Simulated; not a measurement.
**Hg3I: a trial structure relaxed**

Aim: relax Hg3I from this start, Cu3Au (L1_2) type (Pm-3m, No. 221), and see where it ends.

Program: an electronic-structure code. Level of theory: DFT PBE, scalar-relativistic, plane waves, PAW. These are calculated values, not measurements.

### 1 The structure to begin with

It takes space group Pm-3m (No. 221, cubic). Conventional cell: a = 4.864 Å, b = 4.864 Å, c = 4.864 Å, α = 90.00°, β = 90.00°, γ = 90.00°. Around Hg (site symmetry 4/mmm) lie 8 Hg at 3.44 Å and 4 I at 3.44 Å. I (site symmetry m-3m) is surrounded by 12 Hg at 3.44 Å.

Coordinates:

```cif
data_structure
_symmetry_space_group_name_H-M 'Pm-3m'
_symmetry_Int_Tables_number 221
_cell_length_a 4.8636
_cell_length_b 4.8636
_cell_length_c 4.8636
_cell_angle_alpha 90.000
_cell_angle_beta 90.000
_cell_angle_gamma 90.000
_cell_volume 115.05
loop_
_atom_site_label
_atom_site_type_symbol
_atom_site_symmetry_multiplicity
_atom_site_Wyckoff_symbol
_atom_site_fract_x
_atom_site_fract_y
_atom_site_fract_z
_atom_site_occupancy
Hg1 Hg 3 c 0.00000 0.50000 0.50000 1
I1 I 1 a 0.00000 0.00000 0.00000 1
```

### 2 A first look at the start

Input file input.yaml:

```yaml
crystal:
  lattice:
    - [4.8636343035, 0.0, 0.0]
    - [0.0, 4.8636343035, 0.0]
    - [0.0, 0.0, 4.8636343035]
  atoms:
    - { symbol: Hg, position: [0.0, 0.5, 0.5] }
    - { symbol: Hg, position: [0.5, 0.0, 0.5] }
    - { symbol: Hg, position: [0.5, 0.5, 0.0] }
    - { symbol: I, position: [0.0, 0.0, 0.0] }
basis:
  ecutwfc: 420
kpoints:
  mp_grid: { grid: [4, 4, 4] }
hamiltonian:
  xc: pbe
scf:
  occupations: { method: gaussian, width: 0.1 }
  lower_state_search: "off"
output:
  forces: true
  stress: true
  eigenvalues: true
```

Launch:

```bash
dft run input.yaml --threads 1 --pin off --max-ram 2560MiB --backend cpu --events-out ev --progress --plain --runs-dir out
```

Output, shortened:

```text
Warning: RAYON_NUM_THREADS=1 ignored (pool sized by the plan → 1); use --threads N
[...]
Pseudopotentials: kind: paw
Pseudopotential: Hg, paw, valence charge 20, recommended cutoff 420 eV (normal), Hg.paw
Pseudopotential: I, paw, valence charge 17, recommended cutoff 420 eV (normal), I.paw
Functional definition: PBE
[...]
Crystal: 4 atoms, lattice volume = 115.049 Å³
Basis set: ecut = 420 eV, 2301 PW (Γ), exchange–correlation on 72×72×72 points (8 copies of the dense FFT grid, shifted against one another)
Bands: 47, of which v1, the nominal top of the filled ones, is band 39 counted from 1 (38 counted from 0)
Symmetry: 48 space group operations
Space group: Pm-3m (ITA 221), of the structure as read, at distance tolerance 4.9e-5 Å
k-points: 10 of 64
[...]
SCF iter   1: F=—  HF=-48952.895935 eV  |F-HF|=—  |Δ(HF+E_count)|=         —  Δρ=1.10e-3  dr2=2.20e-3  ethr=1.77e-3  ⟨swp⟩=8.0  Hψ=1892  notcnv=0  defer=5
[...]
SCF iter   7: F=-48952.896311 eV  HF=-48952.896311 eV  |F-HF|=6.33e-10  |Δ(HF+E_count)|=   2.72e-8  Δρ=5.24e-6  dr2=5.07e-8  ethr=1.30e-10  ⟨swp⟩=17.4  Hψ=2272  notcnv=0
[...]
SCF converged after 7 iterations
Free energy (F): -48952.896311 eV
[...]
E sigma→0 (E₀):  -48952.886001 eV
Entropy (-TS):   -0.020621 eV (-5.155 meV/atom)
Fermi energy:    10.762743 eV
[...]
--- Forces (eV/Å), atoms counted from 1 ---
  atom   1  Hg     0.00000000     0.00000000     0.00000000
  atom   2  Hg     0.00000000    -0.00000000    -0.00000000
  atom   3  Hg     0.00000000    -0.00000000    -0.00000000
  atom   4  I     -0.00000000     0.00000000    -0.00000000
[...]
--- Stress (GPa, compression-positive) ---
        2.187657       0.000000       0.000000
        0.000000       2.187657       0.000000
        0.000000       0.000000       2.187657
  P = ⅓ Tr σ = 2.1877 GPa (21.877 kbar)
--- Band table (eV; the first three rows and the last of 10) ---
[...]
```

Run time: 3.3 s. Hardware: 1 thread of Arm Neoverse V2, shared host; peak memory 0.36 GiB.

From the probe: pressure 2.2 GPa, largest force 0.00 eV/Å, gap on this mesh none (metal). The gap decides the next run's mesh: 10×10×10 points.

### 3 The relaxation

input.yaml: that of step 2 with these lines changed.

```diff
@@ -13,3 +13,3 @@
 kpoints:
-  mp_grid: { grid: [4, 4, 4] }
+  mp_grid: { grid: [10, 10, 10] }
 hamiltonian:
@@ -18,3 +18,2 @@
   occupations: { method: gaussian, width: 0.1 }
-  lower_state_search: "off"
 output:
@@ -23 +22,6 @@
   eigenvalues: true
+relax:
+  adjacent_minimum: "off"
+  f_tol: 0.01
+  max_steps: 80
+  cell: { stress_tol: 0.05 }
```

Launch:

```bash
dft run input.yaml --threads 1 --pin off --max-ram 2560MiB --backend cpu --events-out ev --progress --plain --runs-dir out
```

Output:

```text
Warning: RAYON_NUM_THREADS=1 ignored (pool sized by the plan → 1); use --threads N
Engine: dft, aarch64-unknown-linux-gnu
[... 4 set-up lines as earlier in the session ...]
  parameter kappa = 0.804
  parameter beta = 0.06672455060314922
  exchange = pbe_x(kappa = kappa, mu = beta*pi^2/3)
  correlation = pbe_c(beta = beta)
Crystal: 4 atoms, lattice volume = 115.049 Å³
Basis set: ecut = 420 eV, 2301 PW (Γ), exchange–correlation on 72×72×72 points (8 copies of the dense FFT grid, shifted against one another)
Bands: 47, of which v1, the nominal top of the filled ones, is band 39 counted from 1 (38 counted from 0)
[... 2 set-up lines as earlier in the session ...]
k-points: 56 of 1000
Non-local potential: Hg, projectors of the file, l = 0: 3, l = 1: 2, l = 2: 2, l = 3: 1
Non-local potential: I, projectors of the file, l = 0: 2, l = 1: 2, l = 2: 2, l = 3: 2
PAW form: soft (Blöchl's): semilocal exchange-correlation on the pseudo side does not see the compensation charge
PAW one-centre angular grid: Hg, 590 points (default); XC on 64 Gauss nodes
PAW one-centre angular grid: I, 590 points (default); XC on 64 Gauss nodes
Initial density: superposition of atomic densities (neutral atoms: chi_scale 0, normalization atom), corrected by the library's trained network
Initial wavefunctions: pseudopotential atomic-orbital guess
Functional: x = pbe(κ = 0.804, μ = 0.2195149727645171), c = pbe(β = 0.06672455060314922)
SCF iter   1: F=—  HF=-48952.811425 eV  |F-HF|=—  |Δ(HF+E_count)|=         —  Δρ=9.43e-4  dr2=9.19e-4  ethr=1.77e-3  ⟨swp⟩=8.3  Hψ=10700  notcnv=0  defer=9
preconditioner: auto → Kerker (q_TF=auto, 2.552 Å⁻¹)  [metal: Δε(μ)=0.006 eV  Ē_g=10.574 eV  σ=0.100 eV  W_gap=0.03  n_scr=26 (ndim 8)  ℏωp=22.7 eV  f_vac=0.006  D(μ)=4.60/eV (n_scr^D=32)]
SCF iter   2: F=—  HF=-48952.812047 eV  |F-HF|=—  |Δ(HF+E_count)|=   6.22e-4  Δρ=5.84e-4  dr2=4.19e-4  ethr=1.19e-6  ⟨swp⟩=3.7  Hψ=6234  notcnv=0  defer=13
SCF iter   3: F=—  HF=-48952.812129 eV  |F-HF|=—  |Δ(HF+E_count)|=   8.23e-5  Δρ=1.25e-4  dr2=2.65e-5  ethr=5.44e-7  ⟨swp⟩=2.0  Hψ=3691  notcnv=0  defer=13
SCF iter   4: F=—  HF=-48952.812154 eV  |F-HF|=—  |Δ(HF+E_count)|=   2.46e-5  Δρ=6.01e-5  dr2=6.15e-6  ethr=3.45e-8  ⟨swp⟩=2.0  Hψ=3886  notcnv=0  defer=13
SCF iter   5: F=—  HF=-48952.812157 eV  |F-HF|=—  |Δ(HF+E_count)|=   2.84e-6  Δρ=1.96e-5  dr2=7.66e-7  ethr=7.99e-9  ⟨swp⟩=2.0  Hψ=3968  notcnv=0  defer=13
SCF iter   6: F=-48952.812157 eV  HF=-48952.812157 eV  |F-HF|=7.05e-8  |Δ(HF+E_count)|=   2.07e-7  Δρ=8.26e-6  dr2=9.55e-8  ethr=1.30e-10  ⟨swp⟩=11.2  Hψ=12352  notcnv=0
SCF 1 converged in 6 iterations: F = -48952.812157 eV  dr2 = 9.55e-8
relax step   1: F+E_penalty+E_count = -48952.81215699 eV  Δ(F+E_penalty+E_count) = +0.000e0 eV  max|allowed force component| = 6.962e-29 eV/Å  Δτ_max = 0.0000 Å  P = +2.424 GPa  Ω = 115.049 Å³  (6 SCF iters, dr2 threshold 1.00e-7 eV, accepted)
Crystal: 4 atoms, lattice volume = 122.502 Å³
Basis set: ecut = 420 eV, 2373 PW (Γ), exchange–correlation on 72×72×72 points (8 copies of the dense FFT grid, shifted against one another)
Initial density: handed on by an earlier stage of this run
Initial wavefunctions: those handed on with the density
iter 1 solved again at ethr=2.67e-5 eV; its pass at ethr=3.10e-3 eV (dr2=2.06e-2 eV) is discarded
SCF iter   1: F=—  HF=-48952.889601 eV  |F-HF|=—  |Δ(HF+E_count)|=         —  Δρ=2.10e-3  dr2=2.05e-2  ethr=2.67e-5  ⟨swp⟩=2.0  Hψ=12286  notcnv=0
preconditioner: auto → LDOS  [metal: Δε(μ)=0.005 eV  Ē_g=10.334 eV  σ=0.100 eV  W_gap=0.03  n_scr=26 (ndim 8)  ℏωp=22.0 eV  f_vac=0.012  D(μ)=5.20/eV (n_scr^D=32)  β→1.0]
SCF iter   2: F=—  HF=-48952.885936 eV  |F-HF|=—  |Δ(HF+E_count)|=   3.67e-3  Δρ=1.24e-3  dr2=6.06e-3  ethr=2.66e-5  ⟨swp⟩=1.8  Hψ=2689  notcnv=0
SCF iter   3: F=—  HF=-48952.885093 eV  |F-HF|=—  |Δ(HF+E_count)|=   8.43e-4  Δρ=9.22e-4  dr2=1.50e-3  ethr=7.87e-6  ⟨swp⟩=2.8  Hψ=4105  notcnv=0
SCF iter   4: F=—  HF=-48952.884641 eV  |F-HF|=—  |Δ(HF+E_count)|=   4.52e-4  Δρ=3.00e-4  dr2=1.60e-4  ethr=1.95e-6  ⟨swp⟩=2.8  Hψ=4966  notcnv=0
SCF iter   5: F=—  HF=-48952.884631 eV  |F-HF|=—  |Δ(HF+E_count)|=   1.02e-5  Δρ=1.04e-4  dr2=7.36e-6  ethr=2.08e-7  ⟨swp⟩=2.0  Hψ=3776  notcnv=0
SCF iter   6: F=—  HF=-48952.884630 eV  |F-HF|=—  |Δ(HF+E_count)|=   5.73e-7  Δρ=2.40e-5  dr2=5.38e-7  ethr=9.56e-9  ⟨swp⟩=2.0  Hψ=4170  notcnv=0
SCF iter   7: F=-48952.884631 eV  HF=-48952.884631 eV  |F-HF|=4.19e-9  |Δ(HF+E_count)|=   4.54e-7  Δρ=3.49e-6  dr2=2.34e-8  ethr=5.19e-10  ⟨swp⟩=7.5  Hψ=10635  notcnv=0
SCF 2 converged in 7 iterations: F = -48952.884631 eV  dr2 = 2.34e-8
relax step   2: F+E_penalty+E_count = -48952.88463059 eV  Δ(F+E_penalty+E_count) = -7.247e-2 eV  max|allowed force component| = 2.196e-29 eV/Å  Δτ_max = 0.0000 Å  P = +0.889 GPa  Ω = 122.502 Å³  energy of the carried Pulay correction = -1.845e-3 eV  (7 SCF iters, dr2 threshold 4.00e-7 eV, accepted)
Crystal: 4 atoms, lattice volume = 127.276 Å³
Basis set: ecut = 420 eV, 2517 PW (Γ), exchange–correlation on 72×72×72 points (8 copies of the dense FFT grid, shifted against one another)
iter 1 solved again at ethr=9.89e-6 eV; its pass at ethr=3.10e-3 eV (dr2=7.61e-3 eV) is discarded
SCF iter   1: F=—  HF=-48952.901179 eV  |F-HF|=—  |Δ(HF+E_count)|=         —  Δρ=1.24e-3  dr2=7.59e-3  ethr=9.89e-6  ⟨swp⟩=1.5  Hψ=13184  notcnv=0
preconditioner: auto → LDOS  [metal: Δε(μ)=0.017 eV  Ē_g=10.202 eV  σ=0.100 eV  W_gap=0.10  n_scr=32 (ndim 8)  ℏωp=21.6 eV  f_vac=0.016  D(μ)=5.39/eV (n_scr^D=32)  β→1.0]
SCF iter   2: F=—  HF=-48952.899883 eV  |F-HF|=—  |Δ(HF+E_count)|=   1.30e-3  Δρ=7.36e-4  dr2=2.29e-3  ethr=9.86e-6  ⟨swp⟩=1.6  Hψ=2674  notcnv=0
SCF iter   3: F=—  HF=-48952.899573 eV  |F-HF|=—  |Δ(HF+E_count)|=   3.11e-4  Δρ=5.38e-4  dr2=5.67e-4  ethr=2.97e-6  ⟨swp⟩=2.9  Hψ=4199  notcnv=0
SCF iter   4: F=—  HF=-48952.899410 eV  |F-HF|=—  |Δ(HF+E_count)|=   1.63e-4  Δρ=1.80e-4  dr2=6.05e-5  ethr=7.37e-7  ⟨swp⟩=2.0  Hψ=4114  notcnv=0
SCF iter   5: F=—  HF=-48952.899400 eV  |F-HF|=—  |Δ(HF+E_count)|=   9.48e-6  Δρ=6.91e-5  dr2=3.54e-6  ethr=7.85e-8  ⟨swp⟩=2.0  Hψ=3812  notcnv=0
SCF iter   6: F=-48952.899400 eV  HF=-48952.899400 eV  |F-HF|=1.36e-7  |Δ(HF+E_count)|=   4.90e-7  Δρ=1.53e-5  dr2=2.36e-7  ethr=5.19e-10  ⟨swp⟩=5.5  Hψ=13799  notcnv=0
SCF 3 converged in 6 iterations: F = -48952.899400 eV  dr2 = 2.36e-7
relax step   3: F+E_penalty+E_count = -48952.89940001 eV  Δ(F+E_penalty+E_count) = -1.477e-2 eV  max|allowed force component| = 1.670e-29 eV/Å  Δτ_max = 0.0000 Å  P = +0.206 GPa  Ω = 127.276 Å³  energy of the carried Pulay correction = -2.936e-3 eV  (6 SCF iters, dr2 threshold 4.00e-7 eV, accepted)
Crystal: 4 atoms, lattice volume = 128.785 Å³
iter 1 solved again at ethr=8.50e-7 eV; its pass at ethr=3.10e-3 eV (dr2=6.55e-4 eV) is discarded
SCF iter   1: F=—  HF=-48952.900300 eV  |F-HF|=—  |Δ(HF+E_count)|=         —  Δρ=3.75e-4  dr2=7.07e-4  ethr=8.50e-7  ⟨swp⟩=2.4  Hψ=12124  notcnv=0
preconditioner: auto → LDOS  [metal: Δε(μ)=0.011 eV  Ē_g=10.164 eV  σ=0.100 eV  W_gap=0.06  n_scr=32 (ndim 8)  ℏωp=21.5 eV  f_vac=0.018  D(μ)=5.37/eV (n_scr^D=32)  β→1.0]
SCF iter   2: F=—  HF=-48952.900180 eV  |F-HF|=—  |Δ(HF+E_count)|=   1.19e-4  Δρ=2.18e-4  dr2=2.11e-4  ethr=8.50e-7  ⟨swp⟩=2.0  Hψ=2765  notcnv=0
SCF iter   3: F=—  HF=-48952.900152 eV  |F-HF|=—  |Δ(HF+E_count)|=   2.80e-5  Δρ=1.44e-4  dr2=4.50e-5  ethr=2.74e-7  ⟨swp⟩=2.8  Hψ=4152  notcnv=0
SCF iter   4: F=—  HF=-48952.900145 eV  |F-HF|=—  |Δ(HF+E_count)|=   7.08e-6  Δρ=5.46e-5  dr2=5.35e-6  ethr=5.85e-8  ⟨swp⟩=2.0  Hψ=4109  notcnv=0
SCF iter   5: F=—  HF=-48952.900144 eV  |F-HF|=—  |Δ(HF+E_count)|=   1.27e-6  Δρ=1.80e-5  dr2=2.41e-7  ethr=6.95e-9  ⟨swp⟩=2.1  Hψ=3846  notcnv=0
SCF iter   6: F=-48952.900144 eV  HF=-48952.900144 eV  |F-HF|=5.22e-9  |Δ(HF+E_count)|=  6.62e-10  Δρ=4.23e-6  dr2=1.96e-8  ethr=1.37e-10  ⟨swp⟩=6.8  Hψ=11281  notcnv=0
SCF 4 converged in 6 iterations: F = -48952.900144 eV  dr2 = 1.96e-8
relax step   4: F+E_penalty+E_count = -48952.90014408 eV  Δ(F+E_penalty+E_count) = -7.441e-4 eV  max|allowed force component| = 1.588e-28 eV/Å  Δτ_max = 0.0000 Å  P = +0.025 GPa  Ω = 128.785 Å³  energy of the carried Pulay correction = -3.267e-3 eV  (6 SCF iters, dr2 threshold 1.06e-7 eV, accepted)
Initial wavefunctions: pseudopotential atomic-orbital guess (no wavefunctions were taken with the density)
iter 1 solved again at ethr=8.04e-8 eV; its pass at ethr=3.10e-3 eV (dr2=6.19e-5 eV) is discarded
SCF iter   1: F=—  HF=-48952.889390 eV  |F-HF|=—  |Δ(HF+E_count)|=         —  Δρ=8.89e-4  dr2=3.19e-5  ethr=8.04e-8  ⟨swp⟩=3.7  Hψ=17262  notcnv=0
preconditioner: auto → LDOS  [metal: Δε(μ)=0.008 eV  Ē_g=10.166 eV  σ=0.100 eV  W_gap=0.04  n_scr=32 (ndim 8)  ℏωp=21.5 eV  f_vac=0.018  D(μ)=5.32/eV (n_scr^D=32)  β→1.0]
SCF iter   2: F=—  HF=-48952.902601 eV  |F-HF|=—  |Δ(HF+E_count)|=   1.32e-2  Δρ=3.60e-5  dr2=1.39e-6  ethr=4.14e-8  ⟨swp⟩=2.0  Hψ=3859  notcnv=0
SCF iter   3: F=—  HF=-48952.902608 eV  |F-HF|=—  |Δ(HF+E_count)|=   6.62e-6  Δρ=1.54e-5  dr2=3.91e-7  ethr=1.81e-9  ⟨swp⟩=2.0  Hψ=4559  notcnv=0
SCF iter   4: F=—  HF=-48952.902608 eV  |F-HF|=—  |Δ(HF+E_count)|=   1.39e-7  Δρ=1.11e-5  dr2=9.84e-8  ethr=5.07e-10  ⟨swp⟩=2.3  Hψ=4359  notcnv=0
SCF iter   5: F=—  HF=-48952.902608 eV  |F-HF|=—  |Δ(HF+E_count)|=   2.58e-8  Δρ=2.03e-6  dr2=5.07e-9  ethr=1.28e-10  ⟨swp⟩=2.0  Hψ=4601  notcnv=0
SCF iter   6: F=—  HF=-48952.902608 eV  |F-HF|=—  |Δ(HF+E_count)|=   1.18e-8  Δρ=5.26e-7  dr2=4.97e-10  ethr=6.58e-12  ⟨swp⟩=2.0  Hψ=4122  notcnv=0
SCF iter   7: F=—  HF=-48952.902608 eV  |F-HF|=—  |Δ(HF+E_count)|=  9.09e-10  Δρ=2.37e-7  dr2=2.62e-10  ethr=1.00e-12  ⟨swp⟩=2.0  Hψ=4116  notcnv=0
SCF iter   8: F=-48952.902608 eV  HF=-48952.902608 eV  |F-HF|=0.00e0  |Δ(HF+E_count)|=  5.09e-11  Δρ=8.23e-8  dr2=1.94e-11  ethr=1.00e-12  ⟨swp⟩=5.4  Hψ=9959  notcnv=0
SCF 5 converged in 8 iterations: F = -48952.902608 eV  dr2 = 1.94e-11
relax step   5: F+E_penalty+E_count = -48952.90260788 eV  Δ(F+E_penalty+E_count) = -2.464e-3 eV  max|allowed force component| = 1.312e-28 eV/Å  Δτ_max = 0.0000 Å  P = +0.006 GPa  Ω = 128.785 Å³  stress off target by 6.42e-3 GPa  SCF on the basis re-selected at this cell (its energy is not comparable with the rows above)  (8 SCF iters)
basis re-selected at this cell: Δ(F+E_penalty+E_count) = -2.464e-3 eV, ΔP = -0.019 GPa vs the last step (what re-selecting the basis moved, of the pressure what is left beyond the Pulay correction that the steps carried, after the strain that the cell walked since its last selection, with what the two solves' SCF thresholds leave and, on support functions, any second-order correction that the steps lacked; it is no measure of the basis error at this ecutwfc). This SCF's stress stands 6.42e-3 GPa from its target on what of the cell is left free (relax.cell.stress_tol is 5.00e-2 GPa) and its largest allowed force component is 1.31e-28 eV/Å (relax.f_tol is 1.00e-2 eV/Å): within both
SCF converged after 8 iterations
Free energy (F): -48952.902608 eV
Harris-Foulkes:  -48952.902608 eV  (|F-HF|=0.00e0)
Internal energy: -48952.876054 eV  (E = F + TS)
E sigma→0 (E₀):  -48952.889331 eV
Entropy (-TS):   -0.026554 eV (-6.638 meV/atom)
Fermi energy:    8.690151 eV
--- Per-component energies (eV) ---
  E_band       = -1775.578160
  E_kinetic    = 2001.678951
  E_local      = -10618.688914  (includes V_loc(G=0)·N_el)
  E_nonlocal   = 127.768675
  E_hartree    = 4686.965453
  E_xc         = -787.515632
  E_vxc        = -912.536548  (∫ρ·V_xc dr)
  E_paw        = -34652.335454  (= ΣΔE_a)
  E_vpaw       = -1747.733864  (= ΣTr[D̂ρ^β])
  E_aug_tail   = 0.002809  (compensation charges beyond the density's cutoff)
  E_ewald      = -9710.751941
  E_smearing   = -0.026554  (= −TS)
  E_closure    = -0.000000  (closes the sum)
  Σ components = -48952.902608   (vs F -48952.902608, Δ=0.00e0)
--- Forces (eV/Å), atoms counted from 1 ---
  atom   1  Hg    -0.00000000     0.00000000     0.00000000
  atom   2  Hg     0.00000000     0.00000000     0.00000000
  atom   3  Hg    -0.00000000    -0.00000000    -0.00000000
  atom   4  I      0.00000000    -0.00000000     0.00000000
  max |Σ_I F_I| component: 1.48e-28 eV/Å
--- Stress (GPa, compression-positive) ---
        0.006424      -0.000000       0.000000
        0.000000       0.006424      -0.000000
        0.000000      -0.000000       0.006424
  P = ⅓ Tr σ = 0.0064 GPa (0.064 kbar)
--- Band table (eV; the first three rows and the last of 56) ---
  k-point 0: bands = ["-104.6928", "-104.6927", "-104.6927", "-53.1637", "-53.1637", "-53.1637", "-53.1390", "-53.1390", "-53.1390", "-53.1388", "-53.1388", "-53.1388", "-35.8605", "-35.8605", "-35.8599", "-35.8599", "-35.8599", "-3.4315", "2.7603", "2.9229", "2.9229", "2.9229", "3.1036", "3.1036", "3.4848", "3.4848", "3.4848", "3.6409", "3.6409", "3.8176", "3.8908", "3.8908", "3.8908", "4.3319", "6.5283", "6.5283", "6.5283", "8.6020", "8.6020", "12.2786", "12.2786", "12.2786", "15.4754", "15.4754", "15.4754", "17.0889", "17.0889"]
  k-point 1: bands = ["-104.6928", "-104.6927", "-104.6927", "-53.1636", "-53.1636", "-53.1636", "-53.1391", "-53.1390", "-53.1390", "-53.1388", "-53.1388", "-53.1388", "-35.8605", "-35.8605", "-35.8599", "-35.8599", "-35.8599", "-3.4222", "2.7849", "2.9278", "2.9376", "2.9376", "3.1024", "3.1217", "3.4738", "3.4738", "3.4796", "3.6255", "3.6413", "3.8054", "3.8600", "3.8600", "3.8908", "4.2627", "6.5042", "6.5852", "6.5852", "8.6196", "8.6396", "12.2592", "12.2592", "12.3701", "14.9077", "15.2730", "15.2730", "17.1601", "17.7039"]
  k-point 2: bands = ["-104.6928", "-104.6927", "-104.6927", "-53.1636", "-53.1636", "-53.1636", "-53.1391", "-53.1390", "-53.1390", "-53.1388", "-53.1388", "-53.1388", "-35.8605", "-35.8605", "-35.8599", "-35.8599", "-35.8599", "-3.3973", "2.8530", "2.9411", "2.9802", "2.9802", "3.0894", "3.1729", "3.4455", "3.4455", "3.4654", "3.5831", "3.6417", "3.7700", "3.7776", "3.7776", "3.8909", "4.1103", "6.4250", "6.7363", "6.7363", "8.6686", "8.7143", "12.1724", "12.1724", "12.6893", "14.0747", "14.9863", "14.9863", "17.2801", "17.8613"]
  k-point 55: bands = ["-104.6927", "-104.6927", "-104.6927", "-53.1677", "-53.1612", "-53.1612", "-53.1412", "-53.1412", "-53.1412", "-53.1369", "-53.1369", "-53.1369", "-35.8604", "-35.8604", "-35.8599", "-35.8599", "-35.8599", "-3.2611", "2.9498", "2.9498", "2.9498", "3.2244", "3.2244", "3.2244", "3.3448", "3.4911", "3.4911", "3.4911", "3.5768", "3.5768", "3.8255", "3.8255", "3.8255", "5.8998", "5.8998", "5.8998", "7.0449", "7.0449", "7.0449", "8.9969", "13.5803", "13.5803", "13.5803", "19.3010", "19.3010", "19.3010", "19.4490"]
--- Relaxed structure (4 steps of the walk, 4 accepted, 1 SCFs on fresh bases) ---
  F+E_penalty+E_count = -48952.90260788 eV   max|allowed force component| = 1.312e-28 eV/Å   (the final SCF, on the basis selected at the relaxed cell)
  cell:  # Å, volume = 128.7848 Å³
    - [5.049963184259683, -2.561888061440104e-33, -5.135813185032628e-34]
    - [-2.4334927318142882e-33, 5.049963184259683, -1.1234591342258874e-34]
    - [-1.0271626370065259e-33, -1.1234591342258874e-34, 5.049963184259683]
  atoms:
    - { symbol: Hg, position: [-8.24970341625836e-37, 0.49999999999999994, 0.49999999999999994] }
    - { symbol: Hg, position: [0.49999999999999994, -1.8561832680402374e-36, 0.49999999999999994] }
    - { symbol: Hg, position: [0.49999999999999994, 0.49999999999999994, -2.0624258530838673e-36] }
    - { symbol: I, position: [-2.7224021258909625e-35, 8.249703412641597e-37, 4.124851706695951e-37] }
```

It took 72 s on 1 thread of Arm Neoverse V2, shared host; peak memory 0.52 GiB.

Step by step:

| step | E - E(step 1) (eV/cell) | largest force component (eV/Å) | pressure (GPa) | volume (Å³) |
| --- | --- | --- | --- | --- |
| 1 | 0.0000 | 0.0000 | 2.42 | 115.05 |
| 2 | -0.0725 | 0.0000 | 0.89 | 122.50 |
| 3 | -0.0872 | 0.0000 | 0.21 | 127.28 |
| 4 | -0.0880 | 0.0000 | 0.03 | 128.78 |
| 5 | -0.0905 | 0.0000 | 0.01 | 128.78 |

Step 1 is the start. Step 5 repeats the geometry before it on a plane-wave basis chosen anew for that cell, so its energy need not be comparable with the rows above.

|  | before | after | change |
| --- | --- | --- | --- |
| a (Å) | 4.864 | 5.050 | +3.8 % |
| b (Å) | 4.864 | 5.050 | +3.8 % |
| c (Å) | 4.864 | 5.050 | +3.8 % |
| volume (Å³/atom) | 28.76 | 32.20 | +11.9 % |
| shortest distance (Å) | 3.439 | 3.571 | +3.8 % |
| space group (0.01 Å) | Pm-3m | Pm-3m | same |


Forces and stress were held to the start's 48 operations: a distortion of lower symmetry was not tested.

(Continued in part 2 of 2.)
